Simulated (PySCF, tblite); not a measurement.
**C₅H₁₀BO₃Se−: geometry, infrared bands and NMR shifts**

What infrared bands and NMR shifts should C₅H₁₀BO₃Se− (`C=CCO[BH-]1OC[Se]CO1`) show?

Programs: tblite 0.8.0 and PySCF 2.14.0, with density-fitted response routines of our own. Each step states its level of theory. These are calculated values for one molecule in the gas phase, unless marked as measured. Atoms are numbered from 0 throughout.

**1. Starting geometry**

20 atoms, charge -1, multiplicity 1; geometry from: force field or distance geometry start.

Bonds of the start (Å): C0–C1 1.33, C1–C2 1.48, C2–O3 1.41, O3–B4 1.49, B4–O5 1.44, O5–C6 1.37, C6–Se7 1.94, Se7–C8 1.95, C8–O9 1.39, O9–B4 1.47, C0–H10 1.10, C0–H11 1.07, C1–H12 1.10, C2–H13 1.11, C2–H14 1.09, B4–H15 1.21, C6–H16 1.13, C6–H17 1.11, C8–H18 1.10, C8–H19 1.11.

**2. Optimising the geometry with GFN2-xTB**

Job settings and geometry (Å):

```
{"job": {"kind": "relax", "xc": "GFN2-xTB", "basis": "xTB"}, "charge": -1, "multiplicity": 1}
C      2.653600     0.681300    -1.107200
C      2.778300    -0.060500    -0.005600
C      1.545800    -0.395500     0.733700
O      0.396600     0.146900     0.126900
B     -0.787400    -0.248900     0.948700
O     -1.637800     0.857600     1.306800
C     -2.402000     1.430800     0.325800
Se    -2.188400     0.564500    -1.396600
C     -1.620600    -1.263700    -1.037900
O     -1.468600    -1.398300     0.338700
H      1.626700     0.972000    -1.359300
H      3.508200     0.963200    -1.692900
H      3.766900    -0.399000     0.339900
H      1.636900    -0.009600     1.773800
H      1.410600    -1.476300     0.778700
H     -0.335500    -0.665600     1.990800
H     -3.475300     1.253600     0.636300
H     -2.316500     2.536300     0.250400
H     -2.401400    -1.976000    -1.356500
H     -0.695000    -1.502000    -1.597400
```

Run with:

```sh
OMP_NUM_THREADS=1 python probes_run.py task.json out
```

The driver reads the jobs from task.json and runs them one after another.

Output:

```text
step      E/eV     max force
  0    -888.82456    2.160
  1    -889.07117    1.564
  2    -889.20145    1.115
  3    -889.28807    0.736
  4    -889.35095    0.474
  5    -889.39196    0.499
  6    -889.44650    0.568
  7    -889.49224    0.528
  8    -889.52272    0.404
  9    -889.54094    0.288
 10    -889.55628    0.274
 11    -889.56926    0.271
 12    -889.57860    0.179
 13    -889.58470    0.201
 14    -889.59030    0.218
 15    -889.59613    0.187
 16    -889.60104    0.130
 17    -889.60437    0.117
 18    -889.60676    0.119
 19    -889.60924    0.130
 20    -889.61226    0.120
 21    -889.61582    0.160
 22    -889.61982    0.203
 23    -889.62441    0.234
 24    -889.63015    0.240
 25    -889.63778    0.228
 26    -889.64719    0.256
 27    -889.65707    0.222
 28    -889.66568    0.190
 29    -889.67306    0.222
 30    -889.68136    0.236
 31    -889.69044    0.247
 32    -889.69498    0.242
 33    -889.70024    0.165
 34    -889.70293    0.114
 35    -889.70738    0.121
 36    -889.71081    0.156
 37    -889.71562    0.150
 38    -889.71861    0.106
 39    -889.72068    0.104
 40    -889.72241    0.107
 41    -889.72412    0.086
 42    -889.72563    0.073
 43    -889.72700    0.084
 44    -889.72824    0.104
 45    -889.72939    0.096
 46    -889.73038    0.063
 47    -889.73108    0.048
 48    -889.73151    0.037
 49    -889.73176    0.034
 50    -889.73189    0.024
 51    -889.73199    0.024
 52    -889.73209    0.020
 53    -889.73217    0.019
 54    -889.73223    0.018
 55    -889.73229    0.016
 56    -889.73236    0.020
 57    -889.73242    0.021
 58    -889.73248    0.019
 59    -889.73256    0.025
 60    -889.73268    0.029
 61    -889.73285    0.036
 62    -889.73304    0.038
 63    -889.73323    0.028
 64    -889.73340    0.033
 65    -889.73360    0.036
 66    -889.73385    0.046
 67    -889.73419    0.059
 68    -889.73462    0.056
 69    -889.73517    0.051
 70    -889.73587    0.063
 71    -889.73682    0.087
 72    -889.73807    0.118
 73    -889.73958    0.111
 74    -889.74104    0.094
 75    -889.74220    0.097
 76    -889.74309    0.090
 77    -889.74352    0.149
 78    -889.74498    0.087
 79    -889.74635    0.080
 80    -889.74798    0.116
 81    -889.75017    0.160
 82    -889.75302    0.234
 83    -889.75387    0.273
 84    -889.75762    0.364
 85    -889.76110    0.095
 86    -889.76348    0.106
 87    -889.76644    0.343
 88    -889.77000    0.132
 89    -889.77217    0.125
 90    -889.77657    0.179
 91    -889.78047    0.127
 92    -889.78552    0.107
 93    -889.78846    0.131
 94    -889.79247    0.128
 95    -889.79681    0.130
 96    -889.80258    0.226
 97    -889.80352    0.411
 98    -889.81194    0.227
 99    -889.81634    0.116
100    -889.81926    0.084
101    -889.82224    0.134
102    -889.82342    0.096
103    -889.82470    0.082
104    -889.82573    0.063
105    -889.82608    0.034
106    -889.82631    0.038
107    -889.82645    0.024
108    -889.82652    0.030
109    -889.82659    0.026
110    -889.82668    0.018
111    -889.82675    0.019
112    -889.82684    0.022
113    -889.82691    0.022
114    -889.82697    0.024
115    -889.82706    0.028
116    -889.82718    0.030
117    -889.82736    0.036
118    -889.82763    0.041
119    -889.82804    0.047
120    -889.82859    0.055
121    -889.82914    0.043
122    -889.82952    0.036
123    -889.82977    0.039
124    -889.82995    0.044
125    -889.83006    0.064
126    -889.83027    0.036
127    -889.83037    0.013
128    -889.83041    0.010
129    -889.83044    0.014
130    -889.83046    0.010
131    -889.83049    0.011
132    -889.83052    0.013
133    -889.83055    0.016
134    -889.83060    0.017
135    -889.83065    0.018
136    -889.83072    0.022
137    -889.83081    0.023
138    -889.83093    0.026
139    -889.83107    0.025
140    -889.83122    0.024
141    -889.83136    0.032
142    -889.83154    0.039
143    -889.83178    0.048
144    -889.83210    0.054
145    -889.83268    0.062
146    -889.83354    0.085
147    -889.83498    0.123
148    -889.83746    0.153
149    -889.83964    0.257
150    -889.84082    0.495
151    -889.84230    0.255
152    -889.84251    0.311
153    -889.85140    0.119
154    -889.85411    0.237
155    -889.85749    0.225
156    -889.86306    0.139
157    -889.86459    0.320
158    -889.86670    0.131
159    -889.86810    0.098
160    -889.86980    0.109
161    -889.87100    0.126
162    -889.87241    0.100
163    -889.87403    0.111
164    -889.87538    0.149
165    -889.87742    0.144
166    -889.87959    0.189
167    -889.88127    0.100
168    -889.88280    0.124
169    -889.88408    0.069
170    -889.88486    0.152
171    -889.88643    0.065
172    -889.88776    0.067
173    -889.88914    0.069
174    -889.88996    0.057
175    -889.89081    0.049
176    -889.89138    0.071
177    -889.89173    0.064
178    -889.89218    0.042
179    -889.89286    0.048
180    -889.89326    0.054
181    -889.89391    0.063
182    -889.89430    0.041
183    -889.89457    0.037
184    -889.89469    0.027
185    -889.89479    0.023
186    -889.89488    0.024
187    -889.89494    0.025
188    -889.89500    0.019
189    -889.89506    0.016
190    -889.89511    0.016
191    -889.89517    0.021
192    -889.89523    0.020
193    -889.89529    0.022
194    -889.89537    0.023
195    -889.89545    0.018
196    -889.89552    0.018
197    -889.89559    0.016
198    -889.89565    0.016
199    -889.89570    0.018
200    -889.89576    0.016
201    -889.89582    0.019
202    -889.89590    0.018
203    -889.89600    0.024
204    -889.89611    0.027
205    -889.89622    0.029
206    -889.89635    0.033
207    -889.89647    0.027
208    -889.89659    0.031
209    -889.89671    0.029
210    -889.89684    0.026
211    -889.89698    0.025
212    -889.89712    0.025
213    -889.89721    0.019
214    -889.89727    0.017
215    -889.89731    0.016
216    -889.89734    0.010
217    -889.89737    0.010
218    -889.89739    0.008
```

Step by step: (not every step is listed)

```tsv
step	energy from step 0 (eV)	largest force (eV/Å)
0	0.0000	2.1602
1	-0.2466	1.5639
2	-0.3769	1.1152
3	-0.4635	0.7359
4	-0.5264	0.4737
5	-0.5674	0.4993
6	-0.6219	0.5677
7	-0.6677	0.5276
8	-0.6982	0.4041
28	-0.8411	0.1902
48	-0.9069	0.0371
68	-0.9101	0.0557
88	-0.9454	0.1316
108	-1.0020	0.0296
128	-1.0059	0.0103
148	-1.0129	0.1528
168	-1.0582	0.1241
188	-1.0704	0.0187
208	-1.0720	0.0307
213	-1.0726	0.0194
214	-1.0727	0.0173
215	-1.0727	0.0158
216	-1.0728	0.0105
217	-1.0728	0.0104
218	-1.0728	0.0083
```

Distances of close pairs at the start and the end, largest changes first:

```tsv
bond	before (Å)	after (Å)	change (Å)
C6–Se7	1.940	2.060	+0.121
Se7–C8	1.948	2.056	+0.109
B4–O5	1.441	1.538	+0.097
C8–O9	1.391	1.331	-0.061
O5–C6	1.369	1.320	-0.049
C6–H16	1.131	1.099	-0.032
O3–B4	1.495	1.463	-0.032
C2–O3	1.408	1.382	-0.026
```

The next job starts from the end point, and lists it.

**3. Harmonic vibrations with GFN2-xTB**

Job settings and geometry (Å):

```
{"job": {"kind": "ir", "xc": "GFN2-xTB", "basis": "xTB"}, "charge": -1, "multiplicity": 1}
C      3.177033    -0.263163    -1.098339
C      2.922372     0.201537     0.110358
C      1.581454     0.147762     0.775994
O      0.626830    -0.485237     0.001978
B     -0.701148    -0.578033     0.608726
O     -1.220558     0.851753     0.832084
C     -2.535785     0.954105     0.890368
Se    -3.396406     0.779184    -0.973549
C     -1.931284    -0.593856    -1.417271
O     -1.601770    -1.289757    -0.331785
H      2.389586    -0.723369    -1.668933
H      4.155616    -0.203754    -1.549448
H      3.697002     0.670847     0.708593
H      1.269465     1.182586     1.014502
H      1.695435    -0.367073     1.753751
H     -0.718200    -1.170942     1.671078
H     -3.039377     0.150883     1.447200
H     -2.857501     1.944573     1.232947
H     -2.388197    -1.227571    -2.185216
H     -1.129715     0.030203    -1.826074
```

Output:

```text
mode    cm-1     km/mol
  1      20.8      0.35
  2      39.4      0.70
  3      69.2      5.78
  4      96.6      4.34
  5     156.5      5.18
  6     184.0      2.09
  7     191.0      4.74
  8     241.9      1.22
  9     276.2      6.66
 10     308.8      4.69
 11     385.7      6.48
 12     426.7     22.77
 13     475.4     21.54
 14     510.8     41.66
 15     546.5      0.48
 16     551.7     16.02
 17     592.7     14.67
 18     691.9    151.85
 19     797.9     68.47
 20     872.3     25.17
 21     874.2    170.38
 22     896.0     28.97
 23     913.8      4.45
 24     945.7      0.83
 25     982.1      1.20
 26    1007.8     80.73
 27    1016.0    173.99
 28    1024.5     12.49
 29    1070.9    529.60
 30    1143.5    250.76
 31    1165.3    361.78
 32    1180.1    562.88
 33    1206.1     67.51
 34    1214.1      6.92
 35    1215.2      3.03
 36    1241.2     92.50
 37    1256.5     90.47
 38    1288.3      7.27
 39    1333.0      5.87
 40    1388.5      4.67
 41    1423.2      7.21
 42    1432.2     20.09
 43    1474.6      2.69
 44    1713.7     25.12
 45    2206.8    411.53
 46    2702.2    125.39
 47    2783.6     81.44
 48    2825.5     73.09
 49    2879.4     79.46
 50    2882.8     42.04
 51    2891.4     56.41
 52    3009.9     98.53
 53    3073.7     86.77
 54    3137.2     32.63
```

The strongest bands and the atoms that carry them (share of the mass-weighted mode):

```tsv
cm⁻¹	km/mol	atoms
692	151.8	B4 61 %, O5 13 %
874	170.4	B4 39 %, O3 27 %
1016	174.0	H15 31 %, O3 10 %
1071	529.6	H15 75 %, B4 13 %
1144	250.8	C8 22 %, O9 18 %, H19 17 %, H15 13 %
1165	361.8	C2 28 %, O3 20 %
1180	562.9	C6 20 %, H16 17 %, H17 16 %
2207	411.5	H15 94 %
```

**4. Nuclear shieldings: PBE0/pcSseg-1**

The job, as its differences from that of step 3:

```diff
@@ -1,2 +1,2 @@
-{"job": {"kind": "ir", "xc": "GFN2-xTB", "basis": "xTB"}, "charge": -1, "multiplicity": 1}
+{"job": {"kind": "nmr", "xc": "PBE0", "basis": "pcSseg-1"}, "charge": -1, "multiplicity": 1}
 C      3.177033    -0.263163    -1.098339
```

With the program's defaults for keys left out, this is: GIAO PBE0/pcSseg-1 NMR shielding, non-relativistic, gas phase.

Output:

```text
coarse grid: 78672 points
cycle   1  E = -2847.4098494603  dE =  3.953e-01  |g| = 1.227e+00  |ddm| = 4.096e+00
cycle   2  E = -2846.9900327818  dE =  4.198e-01  |g| = 1.847e+00  |ddm| = 3.351e+00
cycle   3  E = -2847.6205827908  dE = -6.306e-01  |g| = 2.723e-01  |ddm| = 2.582e+00
cycle   4  E = -2847.6356421011  dE = -1.506e-02  |g| = 1.135e-01  |ddm| = 4.331e-01
cycle   5  E = -2847.6388389334  dE = -3.197e-03  |g| = 3.596e-02  |ddm| = 1.479e-01
cycle   6  E = -2847.6390401970  dE = -2.013e-04  |g| = 9.782e-03  |ddm| = 3.422e-02
cycle   7  E = -2847.6390596829  dE = -1.949e-05  |g| = 2.448e-03  |ddm| = 9.695e-03
cycle   8  E = -2847.6390605486  dE = -8.657e-07  |g| = 9.903e-04  |ddm| = 2.659e-03
final grid: 167672 points
cycle   9  E = -2847.6391064809  dE =  2.511e-07  |g| = 1.569e-03  |ddm| = 3.082e-03
cycle  10  E = -2847.6391055273  dE =  9.535e-07  |g| = 2.564e-03  |ddm| = 3.455e-03
cycle  11  E = -2847.6391070553  dE = -1.528e-06  |g| = 1.682e-04  |ddm| = 2.170e-03
cycle  12  E = -2847.6391070614  dE = -6.091e-09  |g| = 2.057e-05  |ddm| = 1.339e-04
cycle  13  E = -2847.6391070615  dE = -8.004e-11  |g| = 5.924e-06  |ddm| = 1.995e-05
converged SCF energy = -2847.6391070615

GIAO shielding tensors (ppm)
atom      isotropic    diamagn.    paramagn.     s11        s22        s33       span
  0 C       74.371     252.742    -178.370    -39.619     85.706    177.027    216.646
  1 C       34.165     257.368    -223.203    -92.724     47.813    147.406    240.129
  2 C      118.422     242.165    -123.743     98.611    107.747    148.907     50.296
  3 O      282.381     401.201    -118.820    227.627    296.784    322.732     95.105
  4 B       99.085     187.759     -88.674     91.920     96.962    108.373     16.452
  5 O      275.143     403.469    -128.326    196.125    273.806    355.497    159.372
  6 C      114.090     235.574    -121.484     65.117    120.901    156.251     91.134
  7 Se    1456.836    3002.207   -1545.372   1164.239   1308.145   1898.123    733.884
  8 C      116.179     239.795    -123.616     71.444    120.048    157.045     85.602
  9 O      275.494     395.505    -120.011    199.771    271.671    355.041    155.270
 10 H       25.867      33.006      -7.139     23.240     23.933     30.427      7.187
 11 H       26.737      27.109      -0.372     24.012     26.323     29.878      5.866
 12 H       25.500      29.277      -3.777     23.989     24.938     27.574      3.585
 13 H       27.235      31.083      -3.848     21.202     28.446     32.057     10.855
 14 H       27.612      29.854      -2.242     23.403     26.445     32.989      9.586
 15 H       28.602      32.060      -3.458     26.393     27.313     32.101      5.708
 16 H       25.495      27.428      -1.934     17.588     27.357     31.539     13.950
 17 H       26.459      27.404      -0.945     20.470     26.324     32.584     12.114
 18 H       26.524      28.390      -1.866     20.862     26.288     32.422     11.560
 19 H       25.244      29.057      -3.813     18.520     26.920     30.292     11.772
```

Wall time 3.3 min (1 thread of Intel Xeon at 2.50GHz, shared host); peak memory 1.1 GiB.

Shifts follow as δ = σ(reference) − σ, with reference shieldings (ppm) from runs at the same level and on the same kind of geometry: 1H TMS 31.72, 13C TMS 186.9, 17O H2O 336.1, 11B BF3·OEt2 100.1, 77Se Me2Se 1758. The references are single molecules in the gas phase, so shifts against H2O, NH3, PH3, H3PO4 or CFCl3 are not on the usual liquid scales and can be off by tens of ppm. Atoms listed in one row are averaged.

```tsv
atoms	environment	σ (ppm)	δ (ppm)
C1	alkene CH	34.2	152.8
C0	terminal =CH2 carbon	74.4	112.6
C6, C8	sp3 CH2 bonded to O and Se	115.1	71.8
C2	allylic sp3 CH2 bonded to O	118.4	68.5
H12	hydrogen on an alkene CH	25.50	6.22
H17, H19	hydrogen on an sp3 CH2 bonded to O and Se	25.85	5.87
H10	hydrogen on a terminal =CH2 carbon	25.87	5.85
H16, H18	hydrogen on an sp3 CH2 bonded to O and Se	26.01	5.71
H11	hydrogen on a terminal =CH2 carbon	26.74	4.98
H13, H14	hydrogen on an allylic sp3 CH2 bonded to O	27.42	4.29
H15	hydrogen on a boron bonded to 3 O, in a 6-membered ring	28.60	3.11
O5, O9	oxygen bonded to C, B, in a 6-membered ring	275.3	60.8
O3	oxygen bonded to C, B	282.4	53.7
B4	boron bonded to 3 O, H, in a 6-membered ring	99.1	1.0
Se7	selenium bonded to 2 C, in a 6-membered ring	1457	301
```

The run also stored atomic charges by several schemes (e):

```tsv
atoms	Mulliken	IAO	Hirshfeld	ESP fit
C0	-0.15	-0.35	-0.14	-0.46
C1	-0.29	-0.13	-0.05	-0.14
C2	0.16	-0.03	-0.01	0.33
O3	-0.58	-0.49	-0.22	-0.40
B4	0.67	0.32	0.10	0.34
O5, O9	-0.55	-0.46	-0.22	-0.39
C6, C8	0.08	-0.09	-0.03	-0.01
Se7	-0.44	-0.21	-0.22	-0.46
```

Mayer bond orders: C0–C1 1.98, C1–C2 1.03, C2–O3 1.00, O3–B4 0.89, B4–O5 0.73, O5–C6 1.11, C6–Se7 0.91, Se7–C8 0.92, C8–O9 1.06, O9–B4 0.86.

Ring of atoms B4, O5, C6, Se7, C8, O9: NICS(0) -2.5, NICS(1) -1.4, NICS(1)zz 4.5 ppm (means of both faces).

The fields below are evaluated on a grid from the run's orbitals.

Frontier orbitals at PBE0/pcSseg-1, with the share of their density that lies nearest to each atom:

```tsv
orbital	energy (eV)	lies on
HOMO	-1.60	Se7 80 %
LUMO	3.85	C0, C1 about 31 % each; H10, H11, H12 about 9 % each
```

ELF in a plane through or near 8 of the atoms.

Ten even steps from '0' (0.00) to '9' (1.00):
```
0000000000000000000000000000
0000000000000000000000000000
0000000000000000000000000000
0000000000000000000000000000
0000000000000000000000000000
0000002100011002310100000000
0000289800477016742431000000
0000599954587027874473000000
0000189958234017573262000000
0000004377546514744642331000
0000235884038821001467884000
0005996645038600245536986100
0007999399204106738768985000
0003995599800069936447762000
0000220199500057568401320000
0000000011000000179600000000
0000000000000000036200000000
0000000000000000000000000000
0000000000000000000000000000
0000000000000000000000000000
```
The map spans 13.7 Å across and 10.5 Å up, centred on the molecule. Atoms in the plane (x, y in Å): C0 (-3.2, -0.9), C1 (-2.9, 0.4), O5 (1.3, 1.0), C6 (2.6, 1.0), C8 (1.8, -1.7), H10 (-2.5, -1.6), H11 (-4.2, -1.2), H12 (-3.6, 1.2).

On the surface of density 0.002 e/bohr³ the electrostatic potential runs from -5.44 V near O3 to -1.93 V near H12.

**5. Outcome**

| quantity | value |
| --- | --- |
| strongest single infrared mode (GFN2-xTB) | 1180 cm⁻¹, 563 km/mol |
| zero-point energy (GFN2-xTB) | 91.8 kcal/mol |
| 13C shifts against TMS (PBE0/pcSseg-1, means over atoms taken as alike) | 152.8, 112.6, 71.8, 68.5 ppm |
| 1H shifts against TMS (PBE0/pcSseg-1, means over atoms taken as alike) | 6.22, 5.87, 5.85, 5.71, 4.98, 4.29, 3.11 ppm |
| 17O shifts against H2O (PBE0/pcSseg-1, means over atoms taken as alike) | 60.8, 53.7 ppm |
| 11B shifts against BF3·OEt2 (PBE0/pcSseg-1) | 1.0 ppm |
| 77Se shifts against Me2Se (PBE0/pcSseg-1) | 301 ppm |

**Reading.** Over 218 steps the energy fell by 1.073 eV; of the close pairs, C6–Se7 changed most, 1.940 to 2.060 Å. No mode is imaginary among the 54: a minimum at this level. The strongest single mode, at 1180 cm⁻¹, has its largest shares on C6, H16 and H17 (the list is cut at 3 atoms). GFN2-xTB is a fitted tight-binding method: band positions and strengths are rough. Its intensities can rank the bands wrongly. At PBE0/pcSseg-1: The largest span, 734 ppm, is at Se7, where the paramagnetic term is -1545 ppm. Spin-orbit coupling is left out, which matters for shieldings and couplings at and beside the heavy atoms.
